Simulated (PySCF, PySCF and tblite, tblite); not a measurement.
# C9H10: a path driven as a shift of bonds, and NMR exchange

How fast is a shift of bonds in C9H10 (`C[C@@]12[C@H]3C=C[C@@H]1[C@@H]2C=C3`), and when do the exchanging lines merge?

Computed with tblite 0.8.0 (tight binding) and PySCF 2.14.0 (DFT, with response routines of our own); each step states its level. Atoms count from 0 throughout.

### Step 1. The molecule as given

19 atoms, charge 0, multiplicity 1; geometry from: force field or distance geometry start.

Bonds of the start (Å): C0–C1 1.47, C0–H10 1.10, C0–H11 1.10, C0–H9 1.10, C1–C2 1.55, C1–C5 1.50, C1–C6 1.51, C2–C3 1.53, C2–C8 1.52, C2–H12 1.09, C3–C4 1.34, C3–H13 1.08, C4–C5 1.48, C4–H14 1.09, C5–C6 1.54, C5–H15 1.08, C6–C7 1.49, C6–H16 1.09, C7–C8 1.36, C7–H17 1.07, C8–H18 1.07.

### Step 2. GFN2-xTB relaxation, start minimum

What the job is given:

```
{"job": {"xc": "GFN2-xTB", "basis": "xTB", "kind": "relax"}, "charge": 0, "multiplicity": 1}
C     -2.079600    -0.275200    -0.173600
C     -0.645000     0.025500    -0.053400
C      0.411000    -1.111200    -0.081200
C      1.312400    -0.653600    -1.225000
C      1.094600     0.646200    -1.454200
C     -0.004700     1.237600    -0.656900
C     -0.104300     1.088800     0.871700
C      0.884700     0.338000     1.696400
C      1.150000    -0.908000     1.227300
H     -2.421200    -0.939400     0.635700
H     -2.298700    -0.764500    -1.130600
H     -2.695000     0.637100    -0.121500
H     -0.040600    -2.098000    -0.203500
H      2.067300    -1.280000    -1.686900
H      1.641900     1.237200    -2.189200
H     -0.628600     1.972700    -1.133900
H     -0.801000     1.719600     1.415500
H      1.314700     0.746200     2.589300
H      1.832200    -1.609800     1.666600
```

Run with:

```bash
OMP_NUM_THREADS=1 python ens_run.py task.json out
```

The driver reads the study from task.json and runs its stages one after another.

Output:

```text
step      E/eV     max force
  0    -661.16341    1.840
  1    -661.26197    1.310
  2    -661.32508    0.517
  3    -661.37023    0.391
  4    -661.39451    0.297
  5    -661.41279    0.304
  6    -661.43278    0.343
  7    -661.45338    0.320
  8    -661.47336    0.384
  9    -661.48924    0.370
 10    -661.49924    0.215
 11    -661.50566    0.178
 12    -661.51102    0.197
 13    -661.51727    0.237
 14    -661.52504    0.254
 15    -661.53224    0.199
 16    -661.53740    0.128
 17    -661.54057    0.121
 18    -661.54320    0.115
 19    -661.54524    0.081
 20    -661.54617    0.062
 21    -661.54653    0.052
 22    -661.54681    0.037
 23    -661.54711    0.038
 24    -661.54732    0.029
 25    -661.54743    0.020
 26    -661.54749    0.019
 27    -661.54755    0.014
 28    -661.54760    0.015
 29    -661.54763    0.014
 30    -661.54767    0.013
 31    -661.54771    0.018
 32    -661.54776    0.016
 33    -661.54779    0.009
 34    -661.54780    0.008
 35    -661.54781    0.007
 36    -661.54782    0.009
 37    -661.54784    0.008
 38    -661.54785    0.006
 39    -661.54785    0.005
 40    -661.54786    0.004
 41    -661.54786    0.004
 42    -661.54786    0.004
 43    -661.54787    0.004
 44    -661.54787    0.004
 45    -661.54787    0.003
 46    -661.54787    0.003
```

The energy fell by 0.384 eV, and the atoms moved 0.14 Å (root mean square).

### Step 3. Relaxed scan, to the middle

What the job is given:

```
{"job": {"xc": "GFN2-xTB", "basis": "xTB", "coordinate": [["d", [5, 6], 1], ["d", [3, 8], -1]], "kind": "drive"}, "charge": 0, "multiplicity": 1}
C     -2.204972    -0.304421    -0.181951
C     -0.740496    -0.008871    -0.051941
C      0.313256    -1.125109    -0.091713
C      1.319995    -0.644040    -1.108117
C      1.148606     0.654408    -1.362849
C     -0.033893     1.163731    -0.673021
C     -0.140233     1.008201     0.878133
C      0.945074     0.356686     1.606826
C      1.166939    -0.867932     1.125987
H     -2.532755    -0.964182     0.620580
H     -2.412105    -0.789093    -1.135353
H     -2.782105     0.616405    -0.129690
H     -0.056782    -2.139996    -0.218705
H      2.126856    -1.267191    -1.451483
H      1.773771     1.271232    -1.984621
H     -0.567078     2.011127    -1.079050
H     -0.734620     1.765837     1.367850
H      1.472397     0.829967     2.416553
H      1.928342    -1.557509     1.445105
```

Output:

```text
point  coordinate     E/eV
  0     -0.537     -661.51382
  1     -0.378     -661.42284
  2     -0.194     -661.31396
  3     -0.001     -661.26789
```

The highest point is number 3, 5.7 kcal/mol above the first.

### Step 4. Relaxed scan, from the middle, back

What the job is given:

```
{"job": {"xc": "GFN2-xTB", "basis": "xTB", "coordinate": [["d", [5, 6], 1], ["d", [3, 8], -1]], "kind": "drive"}, "charge": 0, "multiplicity": 1}
C     -2.242868    -0.284590    -0.186415
C     -0.769782    -0.012666    -0.054879
C      0.221238    -1.165934    -0.102530
C      1.396897    -0.631846    -0.861186
C      1.129103     0.651788    -1.325916
C     -0.074079     1.097966    -0.787765
C     -0.194910     0.921269     0.970186
C      0.931081     0.361869     1.566112
C      1.276663    -0.807840     0.897381
H     -2.576694    -0.946469     0.610527
H     -2.452715    -0.759619    -1.142912
H     -2.810822     0.640622    -0.128870
H     -0.134865    -2.179443    -0.228329
H      2.196638    -1.255971    -1.221258
H      1.822261     1.265949    -1.873299
H     -0.569288     2.007580    -1.080483
H     -0.737640     1.760959     1.367978
H      1.536401     0.846278     2.311615
H      2.030119    -1.500561     1.230201
```

Output:

```text
point  coordinate     E/eV
  0     -0.099     -661.28076
  1     -0.194     -661.31427
  2     -0.289     -661.36461
  3     -0.378     -661.42320
  4     -0.458     -661.47448
  5     -0.536     -661.51377
  6     -0.613     -661.53892
  7     -0.688     -661.54744
```

### Step 5. Relaxed scan, from the middle, on

job is that of step 4.

Output:

```text
point  coordinate     E/eV
  0      0.096     -661.27740
  1      0.192     -661.30749
  2      0.286     -661.35395
  3      0.375     -661.40834
  4      0.457     -661.45819
  5      0.534     -661.49479
  6      0.611     -661.51741
  7      0.686     -661.52344
```

### Step 6. Nudged elastic band, leg 1

What the job is given:

```
{"job": {"xc": "GFN2-xTB", "basis": "xTB", "kind": "neb"}, "charge": 0, "multiplicity": 1}
C     -2.206837    -0.312024    -0.185107
C     -0.743713    -0.011324    -0.052828
C      0.314665    -1.123049    -0.095955
C      1.319387    -0.634777    -1.110808
C      1.142402     0.663615    -1.361861
C     -0.041812     1.166029    -0.670199
C     -0.147688     1.005316     0.880432
C      0.940342     0.356217     1.607169
C      1.167767    -0.865777     1.122193
H     -2.532172    -0.978318     0.612896
H     -2.411684    -0.791149    -1.141754
H     -2.787647     0.606080    -0.127046
H     -0.050996    -2.139181    -0.225686
H      2.128620    -1.253543    -1.456358
H      1.764680     1.284775    -1.982090
H     -0.578000     2.012849    -1.073295
H     -0.744949     1.759297     1.372255
H      1.465667     0.829117     2.418465
H      1.932627    -1.552933     1.438507
```

Output:

```text
image   E - E0 / eV
  0       0.0000
  1       0.0180
  2       0.1305
  3       0.2796
  4       0.1692
  5       0.0429
  6       0.0238
```

The highest point is number 3, 6.4 kcal/mol above the first.

### Step 7. Saddle search, leg 1

What the job is given:

```
{"job": {"xc": "GFN2-xTB", "basis": "xTB", "kind": "saddle"}, "charge": 0, "multiplicity": 1}
C     -2.241417    -0.289330    -0.184438
C     -0.768635    -0.017621    -0.051766
C      0.228513    -1.165351    -0.103399
C      1.398846    -0.625577    -0.865056
C      1.128477     0.657876    -1.321515
C     -0.076859     1.097993    -0.779565
C     -0.197352     0.916773     0.973864
C      0.932414     0.359365     1.568116
C      1.279607    -0.808366     0.901133
H     -2.575955    -0.951970     0.611755
H     -2.449538    -0.761097    -1.142929
H     -2.807501     0.637348    -0.125977
H     -0.123983    -2.178882    -0.233877
H      2.198886    -1.246675    -1.226956
H      1.820812     1.274236    -1.866999
H     -0.576651     2.003949    -1.074264
H     -0.747931     1.746884     1.381601
H      1.539805     0.846584     2.309544
H      2.038461    -1.496139     1.230726
```

Output:

```text
step      E/eV     max force
  0    -661.26826   0.0475
  1    -661.26831   0.0020
lowest wavenumbers (cm-1): -408.5 159.2 219.3 290.0 365.5 384.2
```

Point group Cs; 1 imaginary mode, 408i cm⁻¹, carried by C8, C3, C6, C5. Steps downhill from it reached both ends.

### Step 8. Shieldings, start: PBE0/pcSseg-1

What the job is given:

```
{"job": {"kind": "nmr", "xc": "PBE0", "basis": "pcSseg-1", "pop": false}, "charge": 0, "multiplicity": 1}
C     -2.204972    -0.304421    -0.181951
C     -0.740496    -0.008871    -0.051941
C      0.313256    -1.125109    -0.091713
C      1.319995    -0.644040    -1.108117
C      1.148606     0.654408    -1.362849
C     -0.033893     1.163731    -0.673021
C     -0.140233     1.008201     0.878133
C      0.945074     0.356686     1.606826
C      1.166939    -0.867932     1.125987
H     -2.532755    -0.964182     0.620580
H     -2.412105    -0.789093    -1.135353
H     -2.782105     0.616405    -0.129690
H     -0.056782    -2.139996    -0.218705
H      2.126856    -1.267191    -1.451483
H      1.773771     1.271232    -1.984621
H     -0.567078     2.011127    -1.079050
H     -0.734620     1.765837     1.367850
H      1.472397     0.829967     2.416553
H      1.928342    -1.557509     1.445105
```

Output:

```text
coarse grid: 15976 points
cycle   1  E = -348.3314305290  dE =  1.766e+00  |g| = 4.252e-01  |ddm| = 4.146e+00
cycle   2  E = -348.3259088274  dE =  5.522e-03  |g| = 4.711e-01  |ddm| = 1.103e+00
cycle   3  E = -348.3825164472  dE = -5.661e-02  |g| = 5.612e-02  |ddm| = 6.505e-01
cycle   4  E = -348.3829583865  dE = -4.419e-04  |g| = 3.232e-02  |ddm| = 1.012e-01
cycle   5  E = -348.3831794668  dE = -2.211e-04  |g| = 1.242e-02  |ddm| = 4.033e-02
cycle   6  E = -348.3832154301  dE = -3.596e-05  |g| = 3.968e-03  |ddm| = 1.633e-02
cycle   7  E = -348.3832192984  dE = -3.868e-06  |g| = 5.063e-04  |ddm| = 4.292e-03
final grid: 154592 points
cycle   8  E = -348.4378955156  dE = -5.399e-05  |g| = 8.663e-03  |ddm| = 5.625e-02
cycle   9  E = -348.4378874677  dE =  8.048e-06  |g| = 1.059e-02  |ddm| = 2.557e-02
cycle  10  E = -348.4379154749  dE = -2.801e-05  |g| = 8.919e-04  |ddm| = 1.476e-02
cycle  11  E = -348.4379156365  dE = -1.616e-07  |g| = 2.993e-04  |ddm| = 1.179e-03
cycle  12  E = -348.4379156556  dE = -1.902e-08  |g| = 1.069e-04  |ddm| = 3.824e-04
cycle  13  E = -348.4379156579  dE = -2.352e-09  |g| = 4.701e-05  |ddm| = 1.503e-04
cycle  14  E = -348.4379156585  dE = -5.517e-10  |g| = 7.769e-06  |ddm| = 5.435e-05
converged SCF energy = -348.4379156585

GIAO shielding tensors (ppm)
atom      isotropic    diamagn.    paramagn.     s11        s22        s33       span
  0 C      167.974     241.476     -73.502    149.653    165.002    189.267     39.614
  1 C      126.058     251.360    -125.301     83.562    117.800    176.813     93.251
  2 C      126.277     241.778    -115.501    114.000    119.782    145.050     31.050
  3 C       49.558     254.258    -204.699    -38.819     37.677    149.817    188.636
  4 C       61.096     249.283    -188.186    -25.368     56.388    152.269    177.637
  5 C      136.489     250.915    -114.426     97.435    142.279    169.753     72.318
  6 C      136.501     250.908    -114.407     97.468    142.289    169.748     72.280
  7 C       61.117     249.278    -188.161    -25.333     56.409    152.275    177.608
  8 C       49.575     254.259    -204.684    -38.802     37.704    149.823    188.624
  9 H       30.267      28.378       1.888     25.152     27.941     37.707     12.555
 10 H       30.267      28.378       1.889     25.152     27.942     37.707     12.555
 11 H       30.937      28.917       2.020     25.700     28.449     38.663     12.962
 12 H       29.071      32.400      -3.328     24.200     26.946     36.067     11.867
 13 H       25.723      31.310      -5.588     22.399     26.223     28.546      6.148
 14 H       26.603      30.197      -3.594     23.228     26.243     30.337      7.110
 15 H       28.931      32.935      -4.004     23.126     27.317     36.349     13.223
 16 H       28.932      32.935      -4.004     23.127     27.317     36.351     13.224
 17 H       26.606      30.201      -3.595     23.230     26.245     30.341      7.111
 18 H       25.724      31.314      -5.589     22.400     26.226     28.546      6.146
```

Run time: 38 s. Hardware: 1 thread of Intel Xeon Platinum 8488C, shared host; peak memory 0.86 GiB.

This run: HOMO -6.36 eV, LUMO 0.20 eV; dipole 0.40 D.

### Step 9. Shieldings, saddle of leg 1: PBE0/pcSseg-1

What the job is given:

```
{"job": {"kind": "nmr", "xc": "PBE0", "basis": "pcSseg-1", "pop": false}, "charge": 0, "multiplicity": 1}
C     -2.243013    -0.287439    -0.183047
C     -0.768403    -0.019636    -0.054575
C      0.228891    -1.167622    -0.105752
C      1.402990    -0.625085    -0.860358
C      1.128028     0.658327    -1.322101
C     -0.078085     1.095431    -0.785026
C     -0.198305     0.912544     0.974749
C      0.930542     0.357926     1.568296
C      1.283044    -0.807527     0.894907
H     -2.578746    -0.944613     0.617516
H     -2.458772    -0.762897    -1.138507
H     -2.803637     0.642956    -0.125039
H     -0.118023    -2.183134    -0.235015
H      2.205495    -1.242754    -1.224367
H      1.821041     1.277643    -1.863073
H     -0.579582     2.002311    -1.074968
H     -0.746936     1.747775     1.374067
H      1.535699     0.843628     2.312837
H      2.037772    -1.497833     1.229457
```

Output:

```text
coarse grid: 15976 points
cycle   1  E = -348.3123058116  dE =  1.858e+00  |g| = 4.264e-01  |ddm| = 4.154e+00
cycle   2  E = -348.3077783079  dE =  4.528e-03  |g| = 4.685e-01  |ddm| = 1.144e+00
cycle   3  E = -348.3636549990  dE = -5.588e-02  |g| = 4.594e-02  |ddm| = 6.940e-01
cycle   4  E = -348.3639710010  dE = -3.160e-04  |g| = 2.321e-02  |ddm| = 9.710e-02
cycle   5  E = -348.3640772129  dE = -1.062e-04  |g| = 8.630e-03  |ddm| = 3.412e-02
cycle   6  E = -348.3640938000  dE = -1.659e-05  |g| = 2.852e-03  |ddm| = 1.195e-02
cycle   7  E = -348.3640958527  dE = -2.053e-06  |g| = 4.901e-04  |ddm| = 3.448e-03
final grid: 154592 points
cycle   8  E = -348.4176891306  dE = -5.067e-05  |g| = 9.092e-03  |ddm| = 5.751e-02
cycle   9  E = -348.4176782712  dE =  1.086e-05  |g| = 1.145e-02  |ddm| = 2.896e-02
cycle  10  E = -348.4177107106  dE = -3.244e-05  |g| = 1.194e-03  |ddm| = 1.719e-02
cycle  11  E = -348.4177110139  dE = -3.033e-07  |g| = 3.868e-04  |ddm| = 1.544e-03
cycle  12  E = -348.4177110479  dE = -3.394e-08  |g| = 1.338e-04  |ddm| = 5.529e-04
cycle  13  E = -348.4177110520  dE = -4.138e-09  |g| = 3.780e-05  |ddm| = 1.846e-04
cycle  14  E = -348.4177110524  dE = -3.407e-10  |g| = 9.298e-06  |ddm| = 5.485e-05
converged SCF energy = -348.4177110524

GIAO shielding tensors (ppm)
atom      isotropic    diamagn.    paramagn.     s11        s22        s33       span
  0 C      167.070     241.386     -74.316    149.622    160.299    191.288     41.666
  1 C      128.183     250.340    -122.157    107.634    123.151    153.763     46.129
  2 C      130.601     240.421    -109.820    108.501    121.576    161.725     53.223
  3 C      108.061     254.452    -146.391     39.588    123.237    161.357    121.769
  4 C       76.939     247.001    -170.062     27.176     40.616    163.026    135.850
  5 C      102.086     252.427    -150.340     36.440    117.849    151.970    115.530
  6 C      102.087     252.429    -150.342     36.444    117.848    151.969    115.525
  7 C       76.938     247.003    -170.066     27.175     40.619    163.019    135.844
  8 C      108.055     254.449    -146.395     39.582    123.229    161.353    121.771
  9 H       30.907      28.290       2.617     25.297     28.331     39.094     13.797
 10 H       30.907      28.290       2.617     25.297     28.331     39.095     13.798
 11 H       30.751      28.801       1.950     25.644     28.050     38.558     12.914
 12 H       29.577      32.511      -2.934     22.932     27.094     38.705     15.774
 13 H       26.848      31.690      -4.842     19.889     26.680     33.973     14.084
 14 H       27.894      30.213      -2.318     22.049     26.910     34.724     12.675
 15 H       26.973      32.569      -5.596     20.748     27.398     32.772     12.024
 16 H       26.973      32.568      -5.595     20.748     27.398     32.772     12.024
 17 H       27.894      30.214      -2.319     22.049     26.911     34.724     12.675
 18 H       26.847      31.689      -4.842     19.889     26.679     33.973     14.083
```

Run time: 44 s. Hardware: 1 thread of Intel Xeon Platinum 8488C, shared host; peak memory 0.94 GiB.

In short: HOMO -5.68 eV, LUMO -0.12 eV; dipole 0.36 D.

The fields below are evaluated on a grid from the run's orbitals.

Frontier orbitals at PBE0/pcSseg-1, with the share of their density that lies nearest to each atom:

```
orbital  energy (eV)                                                                    lies on
   HOMO        -5.68                           C4, C7 about 28 % each; 4 C atoms about 6 % each
   LUMO        -0.12  C4, C7 about 21 % each; 4 C atoms about 7 % each; H14, H17 about 6 % each
```

ELF in a plane through or near 5 of the atoms.

Values, 10 rows by 14 columns:
```
0.00 0.00 0.00 0.00 0.00 0.00 0.00 0.00 0.00 0.00 0.00 0.00 0.00 0.00
0.00 0.00 0.00 0.00 0.00 0.00 0.00 0.00 0.00 0.00 0.00 0.00 0.00 0.00
0.00 0.00 0.00 0.00 0.00 0.00 0.04 0.05 0.01 0.00 0.00 0.00 0.00 0.00
0.00 0.00 0.00 0.00 0.00 0.02 0.28 0.43 0.07 0.01 0.03 0.09 0.00 0.00
0.00 0.00 0.00 0.03 0.10 0.04 0.08 0.59 0.45 0.14 1.00 0.99 0.12 0.00
0.00 0.00 0.00 0.09 0.43 0.62 0.26 0.69 0.21 0.58 0.73 0.71 0.04 0.00
0.00 0.00 0.00 0.02 0.06 0.28 0.17 0.58 0.13 0.45 0.59 0.12 0.01 0.00
0.00 0.00 0.00 0.00 0.00 0.07 0.97 1.00 0.25 0.02 0.05 0.02 0.00 0.00
0.00 0.00 0.00 0.00 0.00 0.01 0.50 0.73 0.04 0.00 0.00 0.00 0.00 0.00
0.00 0.00 0.00 0.00 0.00 0.00 0.00 0.00 0.00 0.00 0.00 0.00 0.00 0.00
```
The map spans 10.9 Å across and 9.6 Å up, centred on the molecule. Atoms in the plane (x, y in Å): C0 (2.2, -0.5), C1 (0.8, -0.1), C2 (-0.4, -1.1), H11 (2.9, 0.3), H12 (-0.1, -2.2).

On the surface of density 0.002 e/bohr³ the electrostatic potential runs from -0.97 V near C4 to 0.78 V near H15.

### Step 10. Shieldings, end: PBE0/pcSseg-1

What the job is given:

```
{"job": {"kind": "nmr", "xc": "PBE0", "basis": "pcSseg-1", "pop": false}, "charge": 0, "multiplicity": 1}
C     -2.211868    -0.231671    -0.176897
C     -0.731014     0.056292    -0.045218
C      0.222561    -1.143826    -0.104613
C      1.463792    -0.604813    -0.750856
C      1.117006     0.676948    -1.358297
C     -0.125633     1.034884    -1.028747
C     -0.277246     0.804826     1.189881
C      0.915323     0.370623     1.602471
C      1.358294    -0.764971     0.798415
H     -2.538270    -0.894087     0.622330
H     -2.418324    -0.707808    -1.133361
H     -2.784869     0.691101    -0.118177
H     -0.145034    -2.148924    -0.233214
H      2.197955    -1.240251    -1.224403
H      1.800642     1.235390    -1.973504
H     -0.625481     1.948424    -1.298457
H     -0.821719     1.650708     1.571040
H      1.503453     0.782177     2.404046
H      2.031091    -1.493803     1.226492
```

Output:

```text
coarse grid: 15976 points
cycle   1  E = -348.3298902575  dE =  1.769e+00  |g| = 4.285e-01  |ddm| = 4.138e+00
cycle   2  E = -348.3259967760  dE =  3.893e-03  |g| = 4.677e-01  |ddm| = 1.149e+00
cycle   3  E = -348.3817223806  dE = -5.573e-02  |g| = 5.113e-02  |ddm| = 6.730e-01
cycle   4  E = -348.3821343927  dE = -4.120e-04  |g| = 2.513e-02  |ddm| = 1.013e-01
cycle   5  E = -348.3822736879  dE = -1.393e-04  |g| = 5.717e-03  |ddm| = 3.114e-02
cycle   6  E = -348.3822807756  dE = -7.088e-06  |g| = 1.835e-03  |ddm| = 8.310e-03
final grid: 154592 points
cycle   7  E = -348.4364709025  dE = -5.142e-05  |g| = 9.127e-03  |ddm| = 5.657e-02
cycle   8  E = -348.4364577372  dE =  1.317e-05  |g| = 1.186e-02  |ddm| = 2.868e-02
cycle   9  E = -348.4364922702  dE = -3.453e-05  |g| = 1.715e-03  |ddm| = 1.629e-02
cycle  10  E = -348.4364929892  dE = -7.190e-07  |g| = 4.636e-04  |ddm| = 2.057e-03
cycle  11  E = -348.4364930397  dE = -5.047e-08  |g| = 1.390e-04  |ddm| = 6.111e-04
cycle  12  E = -348.4364930439  dE = -4.264e-09  |g| = 2.728e-05  |ddm| = 1.585e-04
cycle  13  E = -348.4364930441  dE = -1.666e-10  |g| = 7.440e-06  |ddm| = 4.063e-05
converged SCF energy = -348.4364930441

GIAO shielding tensors (ppm)
atom      isotropic    diamagn.    paramagn.     s11        s22        s33       span
  0 C      165.496     241.401     -75.905    152.569    155.516    188.402     35.833
  1 C      124.548     246.520    -121.972    111.245    122.300    140.099     28.854
  2 C      130.684     242.329    -111.645     88.434    117.841    185.776     97.341
  3 C      140.155     253.056    -112.901     98.428    144.641    177.395     78.968
  4 C       62.177     249.322    -187.145    -24.626     57.042    154.115    178.740
  5 C       44.870     252.130    -207.260    -45.755     38.765    141.601    187.357
  6 C       44.853     252.109    -207.257    -45.718     38.719    141.557    187.275
  7 C       62.156     249.326    -187.169    -24.650     56.975    154.144    178.794
  8 C      140.156     253.043    -112.887     98.413    144.600    177.456     79.044
  9 H       30.709      28.748       1.961     25.970     28.595     37.561     11.592
 10 H       30.707      28.745       1.961     25.971     28.592     37.558     11.587
 11 H       30.324      28.944       1.380     25.815     27.737     37.422     11.607
 12 H       29.130      32.404      -3.274     23.072     27.516     36.802     13.730
 13 H       28.609      31.929      -3.320     22.351     26.450     37.027     14.676
 14 H       26.664      30.322      -3.658     23.251     26.299     30.441      7.189
 15 H       25.820      32.042      -6.222     22.890     26.615     27.956      5.066
 16 H       25.819      32.040      -6.221     22.888     26.612     27.957      5.069
 17 H       26.664      30.320      -3.656     23.252     26.299     30.441      7.189
 18 H       28.609      31.928      -3.318     22.351     26.453     37.025     14.674
```

It took 38 s on 1 thread of Intel Xeon Platinum 8488C, shared host; peak memory 0.96 GiB.

This run: HOMO -6.39 eV, LUMO 0.10 eV; dipole 0.24 D.

(Part 1 of 2 ends here.)
